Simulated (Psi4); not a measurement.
**wB97M-V/def2-SVP run of B2NH2OF (SMILES OB1NB1F)**

What is the vertical ionisation energy of B2NH2OF at wB97M-V/def2-SVP? 

The calculation is run with Psi4 1.11.

3 further runs of the same task are left out: 3 set aside as unsound or not needed.

## (1) The molecule

The species is B2NH2OF (7 atoms), meant as a singlet with charge 0. SMILES: `OB1NB1F`. The coordinates come from a PBE0-D4/def2-TZVP relaxation. This is one conformer, not always the lowest.

Bond lengths: O1–B2 1.347 Å, B2–N3 1.423 Å, B2–B4 1.598 Å, N3–B4 1.403 Å, B4–F5 1.317 Å, O1–H6 0.959 Å, N3–H7 1.012 Å. Angles: O1–B2–N3 134.0°, O1–B2–B4 171.0°, N3–B2–B4 55.0°, B2–N3–B4 68.8°, B2–B4–N3 56.2°, B2–B4–F5 168.4°, N3–B4–F5 135.4°, B2–O1–H6 112.9°, B2–N3–H7 144.6°, B4–N3–H7 146.6°.

## (2) The energy at wB97M-V/def2-SVP

File job.dat:

```
memory 2.2 GB

molecule {
  0 1
  O     -2.41261334     0.33334769     2.47195074
  B     -0.71620620     0.28383686     0.57485469
  N      1.19468486    -1.45168761    -0.17914604
  B      1.10926924     0.64193996    -1.80298770
  F      2.36215766     1.36835069    -3.82726232
  H     -3.45706497     1.81451502     2.44417177
  H      2.03561298    -3.11880400     0.23224734
  units au
  symmetry c1
  no_reorient
  no_com
}

set globals {
  basis def2-SVP
  puream true
  e_convergence 1e-09
  d_convergence 1e-08
  scf_type pk
  dft_radial_points 99
  dft_spherical_points 590
}

energy("wb97m-v")
```

Started as:

```sh
$ psi4 job.dat job.out -n 1
```

job.out:

```text
[...]
  Running in c1 symmetry.
[...]
  Nuclear repulsion =  135.227784738230014
[...]
  Multiplicity = 1
[...]
  Nalpha       = 18
  Nbeta        = 18
[...]
    Number of basis functions: 80
[...]
   @RKS iter   1:  -280.33640614204808   -5.88930e-01   8.96287e-03 DIIS/ADIIS
[...]
   @RKS iter  12:  -280.54832554658526   -7.27596e-12   5.15040e-09 DIIS
[...]
    Orbital Energies [Eh]
    ---------------------
    Doubly Occupied:
       1A    -24.910944     2A    -19.363451     3A    -14.520309
       4A     -6.960824     5A     -6.939812     6A     -1.317890
       7A     -1.146776     8A     -1.004545     9A     -0.707607
      10A     -0.673367    11A     -0.645521    12A     -0.569825
      13A     -0.566069    14A     -0.523134    15A     -0.492835
      16A     -0.472101    17A     -0.415223    18A     -0.342978
[...]
  @RKS Final Energy:  -280.54832554658526
   => Energetics <=
    Nuclear Repulsion Energy =            135.2277847382300138
    One-Electron Energy =                -652.7098121213277864
    Two-Electron Energy =                 261.8904606813525220
    DFT Exchange-Correlation Energy =     -25.1034080954072998
    Empirical Dispersion Energy =           0.0000000000000000
    VV10 Nonlocal Energy =                  0.1466492505673495
    Total Energy =                       -280.5483255465852608
[...]
 Multipole Moments:
 ------------------------------------------------------------------------------------
     Multipole            Electronic (a.u.)      Nuclear  (a.u.)        Total (a.u.)
 ------------------------------------------------------------------------------------
 L = 1.  Multiply by 2.5417464519 to convert [e a0] to [Debye]
 Dipole X            :        -11.0764207           10.8651694           -0.2112513
 Dipole Y            :         -8.3200243            8.1447196           -0.1753047
 Dipole Z            :         19.7719540          -19.3880232            0.3839308
 Magnitude           :                                                    0.4719764
[...]
```

Wall time 1.7 min (1 thread of AMD EPYC 9B14 (Zen 4), shared host); peak memory 1.3 GiB.

## (3) The doublet cation, same level

File job.json:

```json
{
  "schema_name": "qcschema_input",
  "schema_version": 1,
  "molecule": {
    "schema_name": "qcschema_molecule",
    "schema_version": 2,
    "symbols": ["O", "B", "N", "B", "F", "H", "H"],
    "geometry": [-2.41261334, 0.33334769, 2.47195074, -0.7162062, 0.28383686, 0.57485469, 1.19468486, -1.45168761, -0.17914604, 1.10926924, 0.64193996, -1.8029877, 2.36215766, 1.36835069, -3.82726232, -3.45706497, 1.81451502, 2.44417177, 2.03561298, -3.118804, 0.23224734],
    "molecular_charge": 1,
    "molecular_multiplicity": 2,
    "fix_symmetry": "c1",
    "fix_com": true,
    "fix_orientation": true
  },
  "driver": "energy",
  "model": {
    "method": "wb97m-v",
    "basis": "def2-SVP"
  },
  "keywords": {
    "reference": "uks",
    "puream": true,
    "e_convergence": 1e-09,
    "d_convergence": 1e-08,
    "scf_type": "pk",
    "dft_radial_points": 99,
    "dft_spherical_points": 590,
    "maxiter": 100
  }
}
```

Started as:

```sh
$ psi4 --qcschema job.json -n 1 --memory 2200MB
```

stdout:

```text
[...]
  Running in c1 symmetry.
[...]
  Nuclear repulsion =  135.227784738230014
[...]
  Multiplicity = 2
[...]
  Nalpha       = 18
  Nbeta        = 17
[...]
    Number of basis functions: 80
[...]
   @UKS iter   1:  -280.02428706116677   -2.76810e-01   7.92146e-03 DIIS/ADIIS
[...]
   @UKS iter  16:  -280.18581916451114   -5.40012e-12   7.94581e-09 DIIS
[...]
   @S^2 Observed:                7.521755372E-01
[...]
    Orbital Energies [Eh]
    ---------------------
    Alpha Occupied:
       1A    -25.176675     2A    -19.626606     3A    -14.810384
       4A     -7.287337     5A     -7.261506     6A     -1.576686
       7A     -1.403249     8A     -1.299725     9A     -0.995655
      10A     -0.926855    11A     -0.899932    12A     -0.835724
      13A     -0.821409    14A     -0.789973    15A     -0.752902
      16A     -0.744252    17A     -0.678780    18A     -0.665935
    Alpha Virtual:
      19A     -0.174668    20A     -0.096792    21A     -0.089942
      22A     -0.084042    23A     -0.058134    24A     -0.014064
      25A      0.045581    26A      0.068330    27A      0.110135
[...]
  @UKS Final Energy:  -280.18581916451114
   => Energetics <=
    Nuclear Repulsion Energy =            135.2277847382300138
    One-Electron Energy =                -642.9586319092411486
    Two-Electron Energy =                 252.3006756503523036
    DFT Exchange-Correlation Energy =     -24.8996018725048245
    Empirical Dispersion Energy =           0.0000000000000000
    VV10 Nonlocal Energy =                  0.1439542286525141
    Total Energy =                       -280.1858191645111447
[...]
 Multipole Moments:
 ------------------------------------------------------------------------------------
     Multipole            Electronic (a.u.)      Nuclear  (a.u.)        Total (a.u.)
 ------------------------------------------------------------------------------------
 L = 1.  Multiply by 2.5417464519 to convert [e a0] to [Debye]
 Dipole X            :        -11.0277929           10.8651694           -0.1626234
 Dipole Y            :         -7.8853339            8.1447196            0.2593857
 Dipole Z            :         19.3500172          -19.3880232           -0.0380060
 Magnitude           :                                                    0.3084992
[...]
```

The result, in JSON:

```text
{
 "driver": "energy",
 "model": {
  "method": "wb97m-v",
  "basis": "def2-SVP"
 },
 "success": true,
 "return_result": -280.18581916451114,
 "properties": {
  "calcinfo_nbasis": 80,
  "calcinfo_nmo": 80,
  "calcinfo_nalpha": 18,
  "calcinfo_nbeta": 17,
  "calcinfo_natom": 7,
  "nuclear_repulsion_energy": 135.22778473823,
  "return_energy": -280.18581916451114,
  "scf_one_electron_energy": -642.9586319092411,
  "scf_two_electron_energy": 252.3006756503523,
  "scf_vv10_energy": 0.1439542286525141,
  "scf_xc_energy": -24.899601872504824,
  "scf_dipole_moment": [-0.1626234100384636, 0.2593856589465071, -0.03800598232760777],
  "scf_total_energy": -280.18581916451114,
  "scf_iterations": 16
 }
}
```

It took 2.5 min on 1 thread of AMD EPYC 9B14 (Zen 4), shared host; peak memory 1.3 GiB.

## (4) Outcome

At wB97M-V/def2-SVP:

| quantity | value |
| --- | --- |
| singlet B2NH2OF: total energy | -280.54833 Eh |
| singlet B2NH2OF: dipole moment | 1.20 D |
| singlet B2NH2OF: HOMO energy | -9.33 eV |
| singlet B2NH2OF: LUMO energy | 2.74 eV |
| singlet B2NH2OF: HOMO–LUMO gap | 12.07 eV |
| doublet cation: total energy | -280.18582 Eh |
| doublet cation: HOMO energy (highest over α and β) | -18.12 eV |
| doublet cation: LUMO energy (lowest over α and β) | -10.38 eV |
| doublet cation: ⟨S²⟩ | 0.752 |
| vertical ionisation energy (to the doublet cation) | 9.864 eV |

In words: The vertical ionisation energy comes to 9.86 eV (227 kcal/mol). −ε(HOMO) before ionisation, 9.33 eV, is 0.53 eV below this ionisation energy.
